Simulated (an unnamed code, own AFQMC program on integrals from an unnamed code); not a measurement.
# The oxygen atom (triplet): quantum Monte Carlo beside coupled cluster, cc-pVTZ, part 2 of 2

unnamed code, Gaussian basis, and an in-house AFQMC program on its integrals; all values are calculated; cc-pVTZ, frozen cores. The steps go on from the part before.

### 14 Phaseless AFQMC, CISD trial on UHF

It reads the integrals that the CCSD(T) run on this determinant wrote.

Run with:

```console
afqmc ham --method phaseless --trial cisd --walkers 4000 --populations 20 --least-time 60 --time-step 0.005 --steps-per-block 50 --equilibration-blocks 28 --max-blocks 4000 --target-error 9e-05 --factor-cut 1e-05 --start spin_pure --seed 9942 --release-times 0.24,0.5,1,1.5 --release-step 0.02 --release-every 3 --taylor-order 6
```

Standard output:

```text
orbitals 29  electrons 4 2  factors 175 of 179
reference energy -74.81175658 Eh
CCSD correlation -0.15929369 Eh in 8 cycles, weight of the determinant in the CISD state 0.9641
energy of the start -74.970977 Eh
 block  time / (1/Eh)  mean weight  energy / Eh
     1     0.250  0.9998  -74.971865
     2     0.500  0.9998  -74.973146
     3     0.750  0.9996  -74.973535
     4     1.000  1.0001  -74.973872
     5     1.250  0.9996  -74.974429
     6     1.500  1.0000  -74.974091
     7     1.750  1.0001  -74.974047
     8     2.000  0.9998  -74.974195
     9     2.250  1.0000  -74.973955
    10     2.500  1.0001  -74.974364
    11     2.750  0.9999  -74.974363
    12     3.000  0.9995  -74.974450
    13     3.250  1.0001  -74.974287
    14     3.500  1.0003  -74.974421
    15     3.750  1.0003  -74.974604
    16     4.000  1.0002  -74.974387
    17     4.250  0.9996  -74.974298
    18     4.500  1.0003  -74.974239
    19     4.750  1.0001  -74.974302
    20     5.000  1.0000  -74.974119
    21     5.250  0.9998  -74.973935
    22     5.500  1.0000  -74.974170
    23     5.750  1.0000  -74.974305
    24     6.000  0.9999  -74.974183
    25     6.250  1.0002  -74.974365
    26     6.500  0.9994  -74.974151
    27     6.750  0.9997  -74.973944
    28     7.000  1.0004  -74.974414
    29     7.250  1.0001  -74.974159
    30     7.500  1.0001  -74.974428
    31     7.750  1.0002  -74.974384
    32     8.000  0.9998  -74.974196
    33     8.250  1.0003  -74.974396
    34     8.500  0.9998  -74.974538
    35     8.750  0.9996  -74.974117
    36     9.000  1.0003  -74.973796
    37     9.250  1.0001  -74.973861
    38     9.500  0.9999  -74.973914
    39     9.750  1.0000  -74.974162
    40    10.000  0.9998  -74.974369
    41    10.250  1.0003  -74.974272
    42    10.500  0.9998  -74.974080
    43    10.750  1.0001  -74.973795
    44    11.000  0.9995  -74.973712
    45    11.250  0.9998  -74.973958
    46    11.500  1.0004  -74.974066
    47    11.750  0.9996  -74.974021
    48    12.000  0.9995  -74.974327
    49    12.250  0.9999  -74.973926
    50    12.500  1.0000  -74.974080
    51    12.750  0.9997  -74.974188
    52    13.000  0.9997  -74.974307
    53    13.250  1.0001  -74.974301
    54    13.500  0.9997  -74.974098
    55    13.750  0.9998  -74.974482
    56    14.000  0.9999  -74.974166
    57    14.250  1.0000  -74.974011
    58    14.500  1.0003  -74.974168
    59    14.750  0.9996  -74.974052
    60    15.000  1.0001  -74.974200
    61    15.250  1.0004  -74.973980
    62    15.500  1.0000  -74.973793
    63    15.750  1.0001  -74.973921
    64    16.000  0.9999  -74.974260
    65    16.250  1.0001  -74.974176
    66    16.500  1.0000  -74.974083
    67    16.750  1.0002  -74.974058
    68    17.000  1.0000  -74.974024
    69    17.250  0.9997  -74.974083
    70    17.500  1.0000  -74.973988
    71    17.750  1.0002  -74.974021
    72    18.000  0.9998  -74.974147
    73    18.250  1.0003  -74.973988
    74    18.500  1.0001  -74.974310
    75    18.750  1.0005  -74.974583
    76    19.000  1.0001  -74.973895
    77    19.250  1.0000  -74.973934
    78    19.500  1.0002  -74.973643
error from the spread of 20 populations
released: time / (1/Eh)  energy / Eh  error  mean overlap
  0.24  -74.974230  0.000028  0.9980
  0.50  -74.974231  0.000024  0.9964
  1.00  -74.974239  0.000036  0.9961
  1.50  -74.974336  0.000038  0.9891
energy -74.974108 +/- 0.000039 Eh
```

Hardware: 1 × NVIDIA H100 80GB HBM3 with 2 threads of AMD EPYC 7R13 (Zen 3), shared host.

Energy -2040.1494 ± 0.0011 eV. Caveats: constraint bias not in the error.

### 15 Phaseless AFQMC, single-determinant trial on UHF

It reads the integrals that the CCSD(T) run on this determinant wrote.

Run with:

```console
afqmc ham --method phaseless --trial hf --walkers 4000 --populations 20 --least-time 40 --time-step 0.005 --steps-per-block 20 --equilibration-blocks 112 --max-blocks 4000 --target-error 0.00045 --factor-cut 1e-05 --start spin_pure --seed 586 --taylor-order 6
```

Standard output:

```text
orbitals 29  electrons 4 2  factors 175 of 179
reference energy -74.81175658 Eh
CCSD correlation -0.15929369 Eh in 8 cycles, weight of the determinant in the CISD state 0.9641
energy of the start -74.811927 Eh
 block  time / (1/Eh)  mean weight  energy / Eh
     1     0.100  1.0014  -74.879461
     2     0.200  1.0021  -74.912886
     3     0.300  1.0010  -74.931035
     4     0.400  1.0007  -74.944179
     5     0.500  1.0010  -74.953081
     6     0.600  1.0004  -74.958790
     7     0.700  1.0006  -74.964615
     8     0.800  1.0002  -74.965184
     9     0.900  1.0004  -74.967854
    10     1.000  0.9999  -74.967875
    13     1.300  1.0000  -74.971390
    17     1.700  1.0001  -74.971044
    21     2.100  1.0001  -74.975985
    25     2.500  1.0001  -74.972326
    29     2.900  1.0005  -74.972579
    33     3.300  0.9998  -74.973084
    37     3.700  0.9998  -74.975248
    41     4.100  0.9999  -74.976583
    45     4.500  0.9999  -74.975826
    49     4.900  1.0000  -74.973196
    53     5.300  1.0002  -74.972105
    57     5.700  1.0004  -74.973625
    61     6.100  0.9996  -74.974359
    65     6.500  0.9995  -74.973252
    69     6.900  0.9998  -74.975317
    73     7.300  1.0001  -74.975503
    77     7.700  0.9999  -74.972748
    81     8.100  1.0002  -74.974823
    85     8.500  0.9994  -74.971541
    89     8.900  1.0003  -74.973613
    93     9.300  0.9999  -74.969525
    97     9.700  1.0004  -74.973227
   101    10.100  1.0000  -74.971563
   105    10.500  0.9998  -74.972225
   109    10.900  1.0004  -74.972020
   113    11.300  1.0003  -74.969741
   117    11.700  1.0004  -74.971555
   121    12.100  0.9998  -74.972180
   125    12.500  1.0001  -74.972506
   129    12.900  0.9997  -74.971231
   133    13.300  0.9999  -74.975303
   137    13.700  1.0003  -74.969778
   141    14.100  0.9999  -74.972895
   145    14.500  1.0001  -74.971193
   149    14.900  1.0006  -74.973798
   153    15.300  1.0001  -74.970726
   157    15.700  0.9997  -74.971110
   161    16.100  1.0000  -74.972558
   165    16.500  0.9998  -74.966879
   169    16.900  0.9999  -74.973594
   173    17.300  1.0003  -74.971540
   177    17.700  1.0004  -74.967593
   181    18.100  0.9998  -74.969139
   185    18.500  0.9999  -74.971035
   189    18.900  0.9999  -74.974459
error from the spread of 20 populations
energy -74.971842 +/- 0.000438 Eh
```

Energy -2040.0877 ± 0.0119 eV. Caveats: constraint bias not in the error.

### 16 Free-projection AFQMC, CISD trial on UHF

It reads the integrals that the CCSD(T) run on this determinant wrote.

Run with:

```console
afqmc ham --method free --trial cisd --walkers 4000 --time-step 0.03 --max-blocks 4000 --target-error 0.00018 --factor-cut 1e-05 --seed 9523 --times 0,0.3,0.6,1.2,1.8,2.4,3.6,4.8,6 --taylor-order 8
```

Standard output:

```text
orbitals 29  electrons 4 2  factors 175 of 179
reference energy -74.81175658 Eh
CCSD correlation -0.15929369 Eh in 8 cycles, weight of the determinant in the CISD state 0.9641
repeat  energy at the last time / Eh  error
    10  -74.974510  0.000089
    20  -74.974361  0.000072
    30  -74.974401  0.000096
time / (1/Eh)  energy / Eh  error  mean overlap
  0.00  -74.971064  0.000007  1.0374
  0.30  -74.973849  0.000017  1.0376
  0.60  -74.974154  0.000019  1.0376
  1.20  -74.974290  0.000020  1.0347
  1.80  -74.974310  0.000028  1.0310
  2.40  -74.974298  0.000024  1.0274
  3.60  -74.974342  0.000038  1.0234
  4.80  -74.974318  0.000043  1.0136
  6.00  -74.974408  0.000093  1.0112
energy -74.974408 +/- 0.000093 Eh
```

Energy -2040.1576 ± 0.0025 eV. Caveats: remainder of the start not in the error.

### 17 AFQMC on the ladder

The full CI on restricted orbitals is not used as the yardstick for these unrestricted rows.

On the UHF determinant, counted from CCSDTQ (a yardstick, not exact):

```csv
level,energy (eV),from CCSDTQ (kcal/mol),statistical error (kcal/mol)
HF,-2035.7316,+102.00,
MP2,-2039.6268,+12.17,
CCSD,-2040.0662,+2.04,
CCSD(T),-2040.1454,+0.21,
CCSDT(Q),-2040.1547,0.00,
CCSDTQ,-2040.1547,0.00,
"Phaseless AFQMC, CISD trial, step 0.005, 4000 walkers",-2040.1494,+0.12,0.02
"Phaseless AFQMC, single-determinant trial, step 0.005, 4000 walkers",-2040.0877,+1.54,0.28
"Free-projection AFQMC, CISD trial, step 0.03, 4000 walkers",-2040.1576,-0.07,0.06
```

The functionals' totals stand on their own zeros and serve differences with other points: PBE -2040.988 eV; r2SCAN -2042.340 eV; PBE0 -2041.242 eV; B3LYP -2043.354 eV; wB97M-V -2042.820 eV; B2PLYP -2042.161 eV.

### 18 Summary of results

What follows sums up all 2 parts.

| quantity | value |
| --- | --- |
| CCSD(T) on UHF from CCSDTQ | +0.21 kcal/mol |
| Phaseless AFQMC, CISD trial on UHF from CCSDTQ | +0.12 ± 0.02 kcal/mol |
| Phaseless AFQMC, single-determinant trial on UHF from CCSDTQ | +1.54 ± 0.28 kcal/mol |
| Free-projection AFQMC, CISD trial on UHF from CCSDTQ | -0.07 ± 0.06 kcal/mol |

In words: On UHF the phaseless walk with the CISD trial lies +0.12 kcal/mol from CCSDTQ, 5 times its error bar. A single-determinant trial moves the result by +1.42 kcal/mol. Free projection has no constraint; at the last time it gives -0.07 ± 0.06 kcal/mol, and from a start that isn't spin pure other spins can mix in. Error bars are statistical and leave out the constraint, the time step and what remains of the start.
